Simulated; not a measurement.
I need vertical energies of changing the electron count of CH4O2SSi, SMILES O[SiH]1OCS1. Use the DFT code, driven from Python. Use (for the species named): PBE, def2-SVPD basis, multiplicity 1.

```xyz
9

O    -0.9089    0.6560    1.4653
Si    0.4538    0.6599    0.6188
O     0.8887   -0.8717    0.2129
C     0.0949   -1.0307   -0.9170
S     0.0517    0.7230   -1.4252
H    -1.5880    1.3948    1.1652
H     1.5595    1.5500    1.1116
H    -0.9224   -1.4273   -0.6318
H     0.4592   -1.7003   -1.6168
```

`ch4o2ssi.py`
```python
import dft as az


def energy(molecule, charge=0, unpaired=0):
    calc = (
        molecule.calculation()
        .basis(gaussian="def2-SVPD")
        .functional("pbe")
    )
    if charge:
        calc = calc.charge(charge)
    if unpaired:
        calc = calc.spin("collinear", total=unpaired)
    report = calc.run(threads=1, pin="off").report
    if report["published_state_doubts"]:
        print("  doubts:", report["published_state_doubts"])
    return report["free_energy_ev"]

ch4o2ssi = (
    az.Crystal.molecule()
    .atom("O", (-0.9089, 0.656, 1.4653))
    .atom("Si", (0.4538, 0.6599, 0.6188))
    .atom("O", (0.8887, -0.8717, 0.2129))
    .atom("C", (0.0949, -1.0307, -0.917))
    .atom("S", (0.0517, 0.723, -1.4252))
    .atom("H", (-1.588, 1.3948, 1.1652))
    .atom("H", (1.5595, 1.55, 1.1116))
    .atom("H", (-0.9224, -1.4273, -0.6318))
    .atom("H", (0.4592, -1.7003, -1.6168))
)

parent = energy(ch4o2ssi, 0, 0)
cation = energy(ch4o2ssi, 1, 1)
print(f"E(N)   = {parent:.5f} eV")
print(f"E(N-1) = {cation:.5f} eV  (1 unpaired)")
print(f"vertical ionisation energy {cation - parent:.3f} eV")
anion = energy(ch4o2ssi, -1, 1)
print(f"E(N+1) = {anion:.5f} eV  (1 unpaired)")
print(f"vertical electron affinity {parent - anion:.3f} eV" + ("" if anion < parent else " (unbound in this basis)"))
print(f"fundamental gap IP - EA = {cation + anion - 2 * parent:.3f} eV")
```

Output of `python ch4o2ssi.py`:
```text
E(N)   = -23886.99812 eV
E(N-1) = -23877.83724 eV  (1 unpaired)
vertical ionisation energy 9.161 eV
E(N+1) = -23886.19758 eV  (1 unpaired)
vertical electron affinity -0.801 eV (unbound in this basis)
fundamental gap IP - EA = 9.961 eV
```

At this unrelaxed geometry removing an electron costs 9.16 eV and an added one is unbound in this basis (by 0.80 eV).

These settings explore the input space; basis and method may be short of convergence. The geometry is a force-field or estimated start, not a minimum of this method, and the basis set is short of its limit. All parts are taken at fixed geometry, without zero-point energy. At an unrelaxed start these energies can be a whole eV from those at the minimum, and a small affinity can change sign. A negative electron affinity means that the anion is unbound here; its size hangs on the basis and tends to about zero as the basis grows, and so does its part in any gap built on it. Run time: 38 s on 1 thread of Intel(R) Xeon(R) Platinum 8375C CPU @ 2.90GHz (Ice Lake) (shared host), peak memory 0.49 GiB.

(Lines on the test bed's own set-up are left out of the output.)
